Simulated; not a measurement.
# HfI3: candidate structures

2 trial structures of HfI3 are relaxed, then compared.

Method: DFT PBE, scalar-relativistic, plane waves, PAW.

## (1) The structure to begin with

Symmetry: Pm-3m, No. 221, cubic system. Conventional cell: a = 5.681 Å, b = 5.681 Å, c = 5.681 Å, α = 90.00°, β = 90.00°, γ = 90.00°. Hf (site symmetry m-3m) has 6 I at 2.84 Å as nearest neighbours. I (site symmetry 4/mmm) has 2 Hf at 2.84 Å as nearest neighbours.

Coordinates:

```xyz
4
Lattice="5.6814 0.0000 0.0000 0.0000 5.6814 0.0000 0.0000 0.0000 5.6814" Properties=species:S:1:pos:R:3 pbc="T T T"
Hf    0.0000    0.0000    0.0000
I     2.8407    0.0000    0.0000
I     0.0000    2.8407    0.0000
I     0.0000    0.0000    2.8407
```

This is candidate A: ReO3 type (Pm-3m, No. 221).

## (2) Quick check of gap, pressure and forces (candidate A)

File input.yaml:

```yaml
crystal:
  lattice:
    - [5.6813823483, 0.0, 0.0]
    - [0.0, 5.6813823483, 0.0]
    - [0.0, 0.0, 5.6813823483]
  atoms:
    - { symbol: Hf, position: [0.0, 0.0, 0.0] }
    - { symbol: I, position: [0.5, 0.0, 0.0] }
    - { symbol: I, position: [0.0, 0.5, 0.0] }
    - { symbol: I, position: [0.0, 0.0, 0.5] }
basis:
  ecutwfc: 420
kpoints:
  mp_grid: { grid: [4, 4, 4] }
hamiltonian:
  xc: pbe
scf:
  occupations: { method: gaussian, width: 0.1 }
  lower_state_search: "off"
output:
  forces: true
  stress: true
  eigenvalues: true
```

Run with:

```
$ dft run input.yaml --threads 1 --pin off --max-ram 2560MiB --backend cpu --events-out ev --progress --plain --runs-dir out
```

Standard output, cut to the lines that bear on the results:

```text
Warning: RAYON_NUM_THREADS=1 ignored (pool sized by the plan → 1); use --threads N
[...]
Pseudopotentials: kind: paw
Pseudopotential: Hf, paw, valence charge 26, recommended cutoff 420 eV (normal), Hf.paw
Pseudopotential: I, paw, valence charge 17, recommended cutoff 420 eV (normal), I.paw
Functional definition: PBE
[...]
Crystal: 4 atoms, lattice volume = 183.384 Å³
Basis set: ecut = 420 eV, 3695 PW (Γ), exchange–correlation on 80×80×80 points (8 copies of the dense FFT grid, shifted against one another)
Bands: 47, of which v1, the nominal top of the filled ones, is band 39 counted from 1 (38 counted from 0)
Symmetry: 48 space group operations
Space group: Pm-3m (ITA 221), of the structure as read, at distance tolerance 5.7e-5 Å
[...]
SCF converged after 9 iterations
Free energy (F): -38262.231724 eV
[...]
E sigma→0 (E₀):  -38262.211733 eV
Entropy (-TS):   -0.039981 eV (-9.995 meV/atom)
Fermi energy:    6.623987 eV
[...]
--- Forces (eV/Å), atoms counted from 1 ---
  atom   1  Hf    -0.00000000     0.00000000     0.00000000
  atom   2  I      0.00000000    -0.00000000     0.00000000
  atom   3  I      0.00000000     0.00000000     0.00000000
  atom   4  I      0.00000000     0.00000000    -0.00000000
[...]
--- Stress (GPa, compression-positive) ---
        0.868208       0.000000       0.000000
       -0.000000       0.868208      -0.000000
        0.000000       0.000000       0.868208
  P = ⅓ Tr σ = 0.8682 GPa (8.682 kbar)
--- Band table (eV; the first three rows and the last of 10) ---
[...]
```

Wall time 5.7 s (1 thread of Intel Xeon Platinum 8259CL at 2.50GHz (Skylake/Cascade Lake), shared host); peak memory 0.5 GiB.

Read-out: pressure 0.9 GPa, largest force 0.00 eV/Å, gap on this mesh none (metal). The gap decides the next run's mesh: 8×8×8 points.

## (3) Full relaxation (candidate A)

Edit input.yaml of step 2 so:

```diff
@@ -13,3 +13,3 @@
 kpoints:
-  mp_grid: { grid: [4, 4, 4] }
+  mp_grid: { grid: [8, 8, 8] }
 hamiltonian:
@@ -18,3 +18,2 @@
   occupations: { method: gaussian, width: 0.1 }
-  lower_state_search: "off"
 output:
@@ -23 +22,6 @@
   eigenvalues: true
+relax:
+  adjacent_minimum: "off"
+  f_tol: 0.01
+  max_steps: 80
+  cell: { stress_tol: 0.05 }
```

Run with:

```
$ dft run input.yaml --threads 1 --pin off --max-ram 2560MiB --backend cpu --events-out ev --progress --plain --runs-dir out
```

Standard output:

```text
Warning: RAYON_NUM_THREADS=1 ignored (pool sized by the plan → 1); use --threads N
Engine: dft, x86_64-unknown-linux-gnu
[... 4 set-up lines as earlier in the session ...]
  parameter kappa = 0.804
  parameter beta = 0.06672455060314922
  exchange = pbe_x(kappa = kappa, mu = beta*pi^2/3)
  correlation = pbe_c(beta = beta)
Crystal: 4 atoms, lattice volume = 183.384 Å³
Basis set: ecut = 420 eV, 3695 PW (Γ), exchange–correlation on 80×80×80 points (8 copies of the dense FFT grid, shifted against one another)
Bands: 47, of which v1, the nominal top of the filled ones, is band 39 counted from 1 (38 counted from 0)
[... 2 set-up lines as earlier in the session ...]
k-points: 35 of 512
Non-local potential: Hf, projectors of the file, l = 0: 3, l = 1: 2, l = 2: 2, l = 3: 3
Non-local potential: I, projectors of the file, l = 0: 2, l = 1: 2, l = 2: 2, l = 3: 2
PAW form: soft (Blöchl's): semilocal exchange-correlation on the pseudo side does not see the compensation charge
PAW one-centre angular grid: Hf, 590 points (default); XC on 64 Gauss nodes
PAW one-centre angular grid: I, 590 points (default); XC on 64 Gauss nodes
Initial density: superposition of atomic densities (neutral atoms: chi_scale 0, normalization atom), corrected by the library's trained network
Initial wavefunctions: pseudopotential atomic-orbital guess
Functional: x = pbe(κ = 0.804, μ = 0.2195149727645171), c = pbe(β = 0.06672455060314922)
SCF iter   1: F=—  HF=-38262.352964 eV  |F-HF|=—  |Δ(HF+E_count)|=         —  Δρ=3.56e-3  dr2=3.85e-2  ethr=1.77e-3  ⟨swp⟩=8.5  Hψ=7120  notcnv=0  defer=1
preconditioner: auto → LDOS  [insulator: Δε(μ)=0.355 eV  Ē_g=11.870 eV  σ=0.100 eV  W_gap=0.67  n_scr=32 (ndim 8)  ℏωp=17.1 eV  f_vac=0.301  D(μ)=3.17/eV (n_scr^D=18)  ε∞_Penn≈3.1  β→1.0]
SCF iter   2: F=—  HF=-38262.346478 eV  |F-HF|=—  |Δ(HF+E_count)|=   6.49e-3  Δρ=1.39e-3  dr2=5.17e-3  ethr=5.01e-5  ⟨swp⟩=2.0  Hψ=2866  notcnv=0  defer=101
SCF iter   3: F=—  HF=-38262.345725 eV  |F-HF|=—  |Δ(HF+E_count)|=   7.53e-4  Δρ=6.85e-4  dr2=1.72e-3  ethr=6.72e-6  ⟨swp⟩=2.1  Hψ=2793  notcnv=0  defer=101
SCF iter   4: F=—  HF=-38262.345325 eV  |F-HF|=—  |Δ(HF+E_count)|=   4.00e-4  Δρ=3.03e-4  dr2=1.06e-4  ethr=2.23e-6  ⟨swp⟩=2.3  Hψ=2905  notcnv=0  defer=101
SCF iter   5: F=—  HF=-38262.345234 eV  |F-HF|=—  |Δ(HF+E_count)|=   9.06e-5  Δρ=1.49e-4  dr2=6.54e-5  ethr=1.37e-7  ⟨swp⟩=2.1  Hψ=2857  notcnv=0  defer=101
SCF iter   6: F=—  HF=-38262.345288 eV  |F-HF|=—  |Δ(HF+E_count)|=   5.35e-5  Δρ=6.10e-5  dr2=1.11e-5  ethr=8.49e-8  ⟨swp⟩=2.0  Hψ=2830  notcnv=0  defer=101
SCF iter   7: F=—  HF=-38262.345288 eV  |F-HF|=—  |Δ(HF+E_count)|=   3.06e-7  Δρ=1.49e-5  dr2=4.71e-7  ethr=1.44e-8  ⟨swp⟩=2.0  Hψ=2241  notcnv=0  defer=101
SCF iter   8: F=-38262.345288 eV  HF=-38262.345288 eV  |F-HF|=2.66e-9  |Δ(HF+E_count)|=   2.62e-7  Δρ=1.59e-6  dr2=4.16e-9  ethr=1.30e-10  ⟨swp⟩=12.4  Hψ=8278  notcnv=0
SCF 1 converged in 8 iterations: F = -38262.345288 eV  dr2 = 4.16e-9
relax step   1: F+E_penalty+E_count = -38262.34528829 eV  Δ(F+E_penalty+E_count) = +0.000e0 eV  max|allowed force component| = 1.214e-29 eV/Å  Δτ_max = 0.0000 Å  P = +0.632 GPa  Ω = 183.384 Å³  (8 SCF iters, dr2 threshold 1.00e-7 eV, accepted)
Crystal: 4 atoms, lattice volume = 187.843 Å³
Basis set: ecut = 420 eV, 3743 PW (Γ), exchange–correlation on 80×80×80 points (8 copies of the dense FFT grid, shifted against one another)
Initial density: handed on by an earlier stage of this run
Initial wavefunctions: those handed on with the density
iter 1 solved again at ethr=4.43e-5 eV; its pass at ethr=3.10e-3 eV (dr2=3.41e-2 eV) is discarded
SCF iter   1: F=—  HF=-38262.360558 eV  |F-HF|=—  |Δ(HF+E_count)|=         —  Δρ=2.19e-3  dr2=3.43e-2  ethr=4.43e-5  ⟨swp⟩=1.5  Hψ=8289  notcnv=0
preconditioner: auto → LDOS  [insulator: Δε(μ)=0.329 eV  Ē_g=11.778 eV  σ=0.100 eV  W_gap=0.65  n_scr=32 (ndim 8)  ℏωp=16.9 eV  f_vac=0.306  D(μ)=3.15/eV (n_scr^D=18)  ε∞_Penn≈3.1  β→1.0]
SCF iter   2: F=—  HF=-38262.351556 eV  |F-HF|=—  |Δ(HF+E_count)|=   9.00e-3  Δρ=1.05e-3  dr2=2.98e-3  ethr=4.43e-5  ⟨swp⟩=2.0  Hψ=1899  notcnv=0
SCF iter   3: F=—  HF=-38262.351214 eV  |F-HF|=—  |Δ(HF+E_count)|=   3.43e-4  Δρ=4.61e-4  dr2=8.45e-4  ethr=3.87e-6  ⟨swp⟩=2.1  Hψ=2266  notcnv=0
SCF iter   4: F=—  HF=-38262.351207 eV  |F-HF|=—  |Δ(HF+E_count)|=   6.90e-6  Δρ=2.72e-4  dr2=8.04e-5  ethr=1.10e-6  ⟨swp⟩=2.0  Hψ=2968  notcnv=0
SCF iter   5: F=—  HF=-38262.351066 eV  |F-HF|=—  |Δ(HF+E_count)|=   1.41e-4  Δρ=7.13e-5  dr2=7.31e-6  ethr=1.04e-7  ⟨swp⟩=2.5  Hψ=3050  notcnv=0
SCF iter   6: F=—  HF=-38262.351137 eV  |F-HF|=—  |Δ(HF+E_count)|=   7.14e-5  Δρ=1.80e-5  dr2=4.38e-7  ethr=9.49e-9  ⟨swp⟩=2.4  Hψ=3039  notcnv=0
SCF iter   7: F=-38262.351138 eV  HF=-38262.351138 eV  |F-HF|=1.91e-8  |Δ(HF+E_count)|=   4.98e-7  Δρ=3.76e-6  dr2=1.82e-8  ethr=5.19e-10  ⟨swp⟩=8.9  Hψ=7688  notcnv=0
SCF 2 converged in 7 iterations: F = -38262.351138 eV  dr2 = 1.82e-8
relax step   2: F+E_penalty+E_count = -38262.35113795 eV  Δ(F+E_penalty+E_count) = -5.850e-3 eV  max|allowed force component| = 4.207e-30 eV/Å  Δτ_max = 0.0000 Å  P = -0.162 GPa  Ω = 187.843 Å³  energy of the carried Pulay correction = -4.354e-4 eV  (7 SCF iters, dr2 threshold 4.00e-7 eV, accepted)
Crystal: 4 atoms, lattice volume = 186.917 Å³
iter 1 solved again at ethr=1.91e-6 eV; its pass at ethr=3.10e-3 eV (dr2=1.47e-3 eV) is discarded
SCF iter   1: F=—  HF=-38262.352036 eV  |F-HF|=—  |Δ(HF+E_count)|=         —  Δρ=4.52e-4  dr2=1.45e-3  ethr=1.91e-6  ⟨swp⟩=2.1  Hψ=7227  notcnv=0
preconditioner: auto → LDOS  [insulator: Δε(μ)=0.336 eV  Ē_g=11.821 eV  σ=0.100 eV  W_gap=0.66  n_scr=32 (ndim 8)  ℏωp=17.0 eV  f_vac=0.304  D(μ)=3.16/eV (n_scr^D=18)  ε∞_Penn≈3.1  β→1.0]
SCF iter   2: F=—  HF=-38262.351668 eV  |F-HF|=—  |Δ(HF+E_count)|=   3.68e-4  Δρ=2.17e-4  dr2=1.22e-4  ethr=1.88e-6  ⟨swp⟩=2.0  Hψ=1876  notcnv=0
SCF iter   3: F=—  HF=-38262.351649 eV  |F-HF|=—  |Δ(HF+E_count)|=   1.90e-5  Δρ=1.01e-4  dr2=4.03e-5  ethr=1.58e-7  ⟨swp⟩=2.1  Hψ=2506  notcnv=0
SCF iter   4: F=—  HF=-38262.351719 eV  |F-HF|=—  |Δ(HF+E_count)|=   6.98e-5  Δρ=5.74e-5  dr2=3.53e-6  ethr=5.23e-8  ⟨swp⟩=2.0  Hψ=2960  notcnv=0
SCF iter   5: F=—  HF=-38262.351713 eV  |F-HF|=—  |Δ(HF+E_count)|=   5.82e-6  Δρ=1.54e-5  dr2=4.01e-7  ethr=4.58e-9  ⟨swp⟩=2.5  Hψ=3078  notcnv=0
SCF iter   6: F=-38262.351713 eV  HF=-38262.351713 eV  |F-HF|=2.74e-8  |Δ(HF+E_count)|=   2.60e-8  Δρ=4.32e-6  dr2=2.31e-8  ethr=8.48e-11  ⟨swp⟩=7.9  Hψ=8170  notcnv=0
SCF 3 converged in 6 iterations: F = -38262.351713 eV  dr2 = 2.31e-8
relax step   3: F+E_penalty+E_count = -38262.35171327 eV  Δ(F+E_penalty+E_count) = -5.753e-4 eV  max|allowed force component| = 3.221e-30 eV/Å  Δτ_max = 0.0000 Å  P = -0.006 GPa  Ω = 186.917 Å³  energy of the carried Pulay correction = -3.459e-4 eV  (6 SCF iters, dr2 threshold 6.53e-8 eV, accepted)
Initial wavefunctions: pseudopotential atomic-orbital guess (no wavefunctions were taken with the density)
iter 1 solved again at ethr=3.96e-7 eV; its pass at ethr=3.10e-3 eV (dr2=3.05e-4 eV) is discarded
SCF iter   1: F=—  HF=-38262.337569 eV  |F-HF|=—  |Δ(HF+E_count)|=         —  Δρ=4.15e-4  dr2=1.34e-5  ethr=3.96e-7  ⟨swp⟩=3.4  Hψ=11063  notcnv=0
preconditioner: auto → LDOS  [insulator: Δε(μ)=0.335 eV  Ē_g=11.799 eV  σ=0.100 eV  W_gap=0.66  n_scr=32 (ndim 8)  ℏωp=17.0 eV  f_vac=0.305  D(μ)=3.16/eV (n_scr^D=18)  ε∞_Penn≈3.1  β→1.0]
SCF iter   2: F=—  HF=-38262.352063 eV  |F-HF|=—  |Δ(HF+E_count)|=   1.45e-2  Δρ=3.11e-5  dr2=8.05e-6  ethr=1.74e-8  ⟨swp⟩=3.9  Hψ=3185  notcnv=0
SCF iter   3: F=—  HF=-38262.351948 eV  |F-HF|=—  |Δ(HF+E_count)|=   1.14e-4  Δρ=3.07e-5  dr2=1.08e-6  ethr=1.05e-8  ⟨swp⟩=2.2  Hψ=2326  notcnv=0
SCF iter   4: F=—  HF=-38262.352058 eV  |F-HF|=—  |Δ(HF+E_count)|=   1.09e-4  Δρ=1.08e-5  dr2=1.60e-7  ethr=1.40e-9  ⟨swp⟩=2.8  Hψ=3052  notcnv=0
SCF iter   5: F=—  HF=-38262.352060 eV  |F-HF|=—  |Δ(HF+E_count)|=   2.45e-6  Δρ=2.32e-6  dr2=8.85e-9  ethr=2.08e-10  ⟨swp⟩=2.1  Hψ=3003  notcnv=0
SCF iter   6: F=—  HF=-38262.352060 eV  |F-HF|=—  |Δ(HF+E_count)|=   2.61e-7  Δρ=4.64e-7  dr2=4.30e-10  ethr=1.15e-11  ⟨swp⟩=2.0  Hψ=3010  notcnv=0
SCF iter   7: F=—  HF=-38262.352061 eV  |F-HF|=—  |Δ(HF+E_count)|=   1.27e-8  Δρ=1.35e-7  dr2=7.85e-11  ethr=1.00e-12  ⟨swp⟩=2.0  Hψ=2022  notcnv=0
SCF iter   8: F=-38262.352061 eV  HF=-38262.352061 eV  |F-HF|=7.28e-12  |Δ(HF+E_count)|=  7.28e-11  Δρ=5.69e-8  dr2=1.05e-11  ethr=1.00e-12  ⟨swp⟩=8.0  Hψ=6883  notcnv=0
SCF 4 converged in 8 iterations: F = -38262.352061 eV  dr2 = 1.05e-11
relax step   4: F+E_penalty+E_count = -38262.35206051 eV  Δ(F+E_penalty+E_count) = -3.472e-4 eV  max|allowed force component| = 1.178e-29 eV/Å  Δτ_max = 0.0000 Å  P = -0.007 GPa  Ω = 186.917 Å³  stress off target by 6.75e-3 GPa  SCF on the basis re-selected at this cell (its energy is not comparable with the rows above)  (8 SCF iters)
basis re-selected at this cell: Δ(F+E_penalty+E_count) = -3.472e-4 eV, ΔP = -0.001 GPa vs the last step (what re-selecting the basis moved, of the pressure what is left beyond the Pulay correction that the steps carried, after the strain that the cell walked since its last selection, with what the two solves' SCF thresholds leave and, on support functions, any second-order correction that the steps lacked; it is no measure of the basis error at this ecutwfc). This SCF's stress stands 6.75e-3 GPa from its target on what of the cell is left free (relax.cell.stress_tol is 5.00e-2 GPa) and its largest allowed force component is 1.18e-29 eV/Å (relax.f_tol is 1.00e-2 eV/Å): within both
SCF converged after 8 iterations
Free energy (F): -38262.352061 eV
Harris-Foulkes:  -38262.352061 eV  (|F-HF|=7.28e-12)
Internal energy: -38262.336251 eV  (E = F + TS)
E sigma→0 (E₀):  -38262.344156 eV
Entropy (-TS):   -0.015809 eV (-3.952 meV/atom)
Fermi energy:    6.363406 eV
--- Per-component energies (eV) ---
  E_band       = -1574.707970
  E_kinetic    = 986.190002
  E_local      = -16568.530288  (includes V_loc(G=0)·N_el)
  E_nonlocal   = -1515.680340
  E_hartree    = 7998.097003
  E_xc         = -680.856553
  E_vxc        = -647.811040  (∫ρ·V_xc dr)
  E_paw        = -21376.396736  (= ΣΔE_a)
  E_vpaw       = 174.929252  (= ΣTr[D̂ρ^β])
  E_aug_tail   = 0.000001  (compensation charges beyond the density's cutoff)
  E_ewald      = -7105.159341
  E_smearing   = -0.015809  (= −TS)
  E_closure    = 0.000000  (closes the sum)
  Σ components = -38262.352061   (vs F -38262.352061, Δ=0.00e0)
--- Forces (eV/Å), atoms counted from 1 ---
  atom   1  Hf    -0.00000000    -0.00000000     0.00000000
  atom   2  I      0.00000000     0.00000000     0.00000000
  atom   3  I     -0.00000000    -0.00000000     0.00000000
  atom   4  I     -0.00000000    -0.00000000     0.00000000
  max |Σ_I F_I| component: 1.60e-29 eV/Å
--- Stress (GPa, compression-positive) ---
       -0.006754       0.000000       0.000000
        0.000000      -0.006754      -0.000000
        0.000000      -0.000000      -0.006754
  P = ⅓ Tr σ = -0.0068 GPa (-0.068 kbar)
--- Band table (eV; the first three rows and the last of 35) ---
  k-point 0: bands = ["-57.7216", "-39.9042", "-39.9041", "-39.9041", "-39.8515", "-39.8515", "-39.8515", "-39.8495", "-39.8495", "-39.8495", "-39.7527", "-39.7527", "-39.7520", "-39.7520", "-39.7520", "-39.7518", "-26.3729", "-26.3729", "-26.3729", "-8.1347", "-7.7052", "-7.7052", "-7.7052", "-7.6884", "-7.6884", "-7.6884", "-7.6749", "-7.3491", "-7.3491", "1.2051", "1.2051", "1.2051", "3.3601", "3.3601", "3.3601", "3.6906", "3.6906", "3.6906", "5.6062", "5.6062", "5.6062", "6.6229", "7.0111", "7.0111", "9.0027", "10.9214", "10.9214"]
  k-point 1: bands = ["-57.7216", "-39.9043", "-39.9041", "-39.9041", "-39.8515", "-39.8514", "-39.8514", "-39.8496", "-39.8496", "-39.8495", "-39.7527", "-39.7526", "-39.7520", "-39.7520", "-39.7520", "-39.7518", "-26.3729", "-26.3729", "-26.3727", "-8.1065", "-7.7108", "-7.7052", "-7.7052", "-7.6884", "-7.6883", "-7.6883", "-7.6749", "-7.3483", "-7.3460", "1.0801", "1.2340", "1.2340", "3.2453", "3.2453", "3.3328", "3.3930", "3.6228", "3.6228", "5.6099", "5.8619", "5.8619", "6.7656", "7.0118", "7.4803", "9.1687", "10.9599", "11.1078"]
  k-point 2: bands = ["-57.7216", "-39.9046", "-39.9041", "-39.9041", "-39.8515", "-39.8512", "-39.8512", "-39.8498", "-39.8498", "-39.8495", "-39.7527", "-39.7526", "-39.7520", "-39.7520", "-39.7520", "-39.7519", "-26.3728", "-26.3728", "-26.3720", "-8.0332", "-7.7282", "-7.7051", "-7.7051", "-7.6884", "-7.6881", "-7.6881", "-7.6749", "-7.3463", "-7.3381", "0.7670", "1.3147", "1.3147", "2.9307", "2.9307", "2.9432", "3.2688", "3.5781", "3.5781", "5.6190", "6.4103", "6.4103", "6.8044", "7.0135", "8.7475", "9.6488", "11.0562", "11.6342"]
  k-point 34: bands = ["-57.7215", "-39.9051", "-39.9051", "-39.9051", "-39.8507", "-39.8507", "-39.8507", "-39.8504", "-39.8504", "-39.8504", "-39.7524", "-39.7524", "-39.7524", "-39.7523", "-39.7519", "-39.7519", "-26.3706", "-26.3706", "-26.3706", "-7.7799", "-7.7799", "-7.7799", "-7.6875", "-7.6875", "-7.6875", "-7.6749", "-7.3068", "-7.3068", "-7.3068", "-1.0828", "1.1171", "1.1171", "1.4451", "1.4451", "1.4451", "4.2677", "4.2677", "4.2677", "7.6542", "7.6542", "7.6542", "9.2898", "9.8649", "9.8649", "9.8649", "11.3209", "11.3209"]
--- Relaxed structure (3 steps of the walk, 3 accepted, 1 SCFs on fresh bases) ---
  F+E_penalty+E_count = -38262.35206051 eV   max|allowed force component| = 1.178e-29 eV/Å   (the final SCF, on the basis selected at the relaxed cell)
  cell:  # Å, volume = 186.9167 Å³
    - [5.717630325211801, 2.587968362770348e-34, 3.851859888774472e-34]
    - [2.587968362770348e-34, 5.717630325211801, -1.6049416203226965e-35]
    - [3.851859888774472e-34, -1.6049416203226965e-35, 5.717630325211801]
  atoms:
    - { symbol: Hf, position: [-2.2882331715939585e-47, -2.3444353898436347e-47, 2.8261686891265733e-47] }
    - { symbol: I, position: [0.5, -4.0142253180874686e-47, 5.1423993022173844e-48] }
    - { symbol: I, position: [-1.1376355712036422e-46, 0.5, -2.312342388936263e-47] }
    - { symbol: I, position: [-1.3335492244534e-46, 1.371330424108497e-46, 0.5] }
```

Wall time 75 s (1 thread of Intel Xeon Platinum 8259CL at 2.50GHz (Skylake/Cascade Lake), shared host); peak memory 0.63 GiB.

The steps of the relaxation:

```
step  E - E(step 1) (eV/cell)  largest force component (eV/Å)  pressure (GPa)  volume (Å³)
   1                   0.0000                          0.0000            0.63       183.38
   2                  -0.0059                          0.0000           -0.16       187.84
   3                  -0.0064                          0.0000           -0.01       186.92
   4                  -0.0068                          0.0000           -0.01       186.92
```

Step 1 is the start. Step 4 repeats the geometry before it on a plane-wave basis chosen anew for that cell, so its energy need not be comparable with the rows above.

|  | before | after | change |
| --- | --- | --- | --- |
| a (Å) | 5.681 | 5.718 | +0.6 % |
| b (Å) | 5.681 | 5.718 | +0.6 % |
| c (Å) | 5.681 | 5.718 | +0.6 % |
| volume (Å³/atom) | 45.85 | 46.73 | +1.9 % |
| shortest distance (Å) | 2.841 | 2.859 | +0.6 % |
| space group (0.01 Å) | Pm-3m | Pm-3m | same |

Forces and stress were held to the start's 48 operations: a distortion of lower symmetry was not tested.

## (4) Variant: occupations.method cold, occupations.width 0.2, preconditioner ldos

Edit input.yaml of step 3 so:

```diff
@@ -17,7 +17,8 @@
 scf:
-  occupations: { method: gaussian, width: 0.1 }
+  occupations: { method: cold, width: 0.2 }
+  mixing: { preconditioner: ldos }
 output:
   forces: true
+  eigenvalues: true
   stress: true
-  eigenvalues: true
 relax:
```

Run with:

```
$ dft run input.yaml --threads 1 --pin off --max-ram 2560MiB --backend cpu --events-out ev --progress --plain --runs-dir out
```

Standard output, cut to the lines that bear on the results:

```text
Warning: RAYON_NUM_THREADS=1 ignored (pool sized by the plan → 1); use --threads N
[...]
[... 4 set-up lines as earlier in the session ...]
[...]
Crystal: 4 atoms, lattice volume = 183.384 Å³
[...]
  cell:  # Å, volume = 186.7534 Å³
    - [5.715963816576676, 1.9259299443872356e-34, 2.5679065925163143e-34]
    - [-3.209883240645393e-34, 5.715963816576676, 0.0]
    - [3.851859888774472e-34, 0.0, 5.715963816576676]
  atoms:
    - { symbol: Hf, position: [-2.720187363284327e-46, 7.103057136822913e-48, -1.3488532379922284e-47] }
    - { symbol: I, position: [0.5, 3.0172840812230797e-47, -3.147714999075579e-47] }
    - { symbol: I, position: [9.538562697377028e-47, 0.5, 1.991164303702813e-47] }
    - { symbol: I, position: [5.940486844650914e-47, -2.8916543094978477e-47, 0.5] }
```

It took 72 s on 1 thread of Intel Xeon Platinum 8259CL at 2.50GHz (Skylake/Cascade Lake), shared host; peak memory 0.62 GiB.

```
    run     ending        energy change  pressure (GPa)  gap (eV)  force (eV/Å)  cycles  time
 step 3  converged                    0             0.0      0.00          0.00       -  75 s
variant  converged  -2.5 meV/atom (σ→0)             0.0      0.00          0.00      27  72 s
```


## (5) Candidate B: A15 type (Pm-3n, No. 223)

Symmetry: Pm-3n, No. 223, cubic system. The conventional cell has a = 6.926 Å, b = 6.926 Å, c = 6.926 Å, α = 90.00°, β = 90.00°, γ = 90.00°. Around Hf (site symmetry m-3) lie 12 I at 3.87 Å. I (site symmetry -4m2) is surrounded by 2 I at 3.46 Å and 4 Hf at 3.87 Å.

```cif
data_structure
_symmetry_space_group_name_H-M 'P 1'
_symmetry_Int_Tables_number 1
_cell_length_a 6.9258
_cell_length_b 6.9258
_cell_length_c 6.9258
_cell_angle_alpha 90.000
_cell_angle_beta 90.000
_cell_angle_gamma 90.000
_cell_volume 332.21
loop_
_atom_site_label
_atom_site_type_symbol
_atom_site_fract_x
_atom_site_fract_y
_atom_site_fract_z
_atom_site_occupancy
Hf1 Hf 0.00000 0.00000 0.00000 1
Hf2 Hf 0.50000 0.50000 0.50000 1
I1 I 0.00000 0.50000 0.25000 1
I2 I 0.00000 0.50000 0.75000 1
I3 I 0.25000 0.00000 0.50000 1
I4 I 0.75000 0.00000 0.50000 1
I5 I 0.50000 0.75000 0.00000 1
I6 I 0.50000 0.25000 0.00000 1
```

(Continued in part 2 of 4.)
